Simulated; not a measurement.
# WBr: structure types compared

Which of 2 starting structures gives the lowest energy for WBr? Each is relaxed alike.


Computed with an electronic-structure code (DFT PBE, scalar-relativistic, plane waves, PAW, unless a step's input says otherwise).

3 further runs of the same task are left out: 3 set aside as unsound or not needed.

## Step 1: The system as given

Symmetry: P6_3/mmc, No. 194, hexagonal system. The conventional cell has a = 4.083 Å, b = 4.083 Å, c = 5.833 Å, α = 90.00°, β = 90.00°, γ = 120.00°. W (site symmetry -3m) is surrounded by 6 Br at 2.77 Å and 2 W at 2.92 Å. Br (site symmetry -6m2) has 6 W at 2.77 Å as nearest neighbours.

As a file:

```
W Br
1.0
     4.08294    0.00000    0.00000
    -2.04147    3.53593    0.00000
     0.00000    0.00000    5.83278
W Br
2 2
Direct
  0.00000 0.00000 0.00000
  0.00000 0.00000 0.50000
  0.33333 0.66667 0.25000
  0.66667 0.33333 0.75000
```

This is candidate A: nickel arsenide type (P6_3/mmc, No. 194).

## Step 2: Quick check of gap, pressure and forces (candidate A)

File input.yaml:

```yaml
crystal:
  lattice:
    - [4.0829422884, 0.0, 0.0]
    - [-2.0414711442, 3.5359317439, 0.0]
    - [0.0, 0.0, 5.8327751868]
  atoms:
    - { symbol: W, position: [0.0, 0.0, 0.0] }
    - { symbol: W, position: [0.0, 0.0, 0.5] }
    - { symbol: Br, position: [0.3333333333, 0.6666666667, 0.25] }
    - { symbol: Br, position: [0.6666666667, 0.3333333333, 0.75] }
basis:
  ecutwfc: 420
kpoints:
  mp_grid: { grid: [6, 6, 4] }
hamiltonian:
  xc: pbe
scf:
  occupations: { method: gaussian, width: 0.1 }
  lower_state_search: "off"
output:
  forces: true
  stress: true
  eigenvalues: true
```

On the command line:

```console
$ dft run input.yaml --threads 1 --pin off --max-ram 2560MiB --backend cpu --events-out ev --progress --plain --runs-dir out
```

Output (excerpt; [...] marks lines left out):

```text
Warning: RAYON_NUM_THREADS=1 ignored (pool sized by the plan → 1); use --threads N
[...]
Pseudopotentials: kind: paw
Pseudopotential: W, paw, valence charge 14, recommended cutoff 420 eV (normal), W.paw
Pseudopotential: Br, paw, valence charge 7, recommended cutoff 420 eV (normal), Br.paw
Functional definition: PBE
[...]
Crystal: 4 atoms, lattice volume = 84.208 Å³
Basis set: ecut = 420 eV, 1651 PW (Γ), exchange–correlation on 60×60×80 points (8 copies of the dense FFT grid, shifted against one another)
Bands: 26, of which v1, the nominal top of the filled ones, is band 21 counted from 1 (20 counted from 0)
Symmetry: 24 space group operations
Space group: P63/mmc (ITA 194), of the structure as read, at distance tolerance 4.4e-5 Å
[...]
SCF converged after 7 iterations
Free energy (F): -26328.438120 eV
[...]
E sigma→0 (E₀):  -26328.419946 eV
Entropy (-TS):   -0.036346 eV (-9.087 meV/atom)
Fermi energy:    13.488477 eV
[...]
--- Forces (eV/Å), atoms counted from 1 ---
  atom   1  W      0.00000000    -0.00000000    -0.00000000
  atom   2  W      0.00000000     0.00000000     0.00000000
  atom   3  Br    -0.00000000     0.00000000     0.00000000
  atom   4  Br     0.00000000    -0.00000000    -0.00000000
[...]
--- Stress (GPa, compression-positive) ---
       -2.787537      -0.000000       0.000000
       -0.000000      -2.787537       0.000000
        0.000000       0.000000     -20.013935
  P = ⅓ Tr σ = -8.5297 GPa (-85.297 kbar)
--- Band table (eV; the first three rows and the last of 21) ---
[... band rows left out ...]
[...]
```

Run time: 1.3 s. Hardware: 1 thread of Intel Xeon 6975P-C (Granite Rapids), shared host; peak memory 0.38 GiB.

From the probe: pressure -8.5 GPa, largest force 0.00 eV/Å, gap on this mesh none (metal). With stress or forces this large, a rough relaxation on a coarse mesh goes ahead of the careful one.

(Continued in part 2 of 4.)
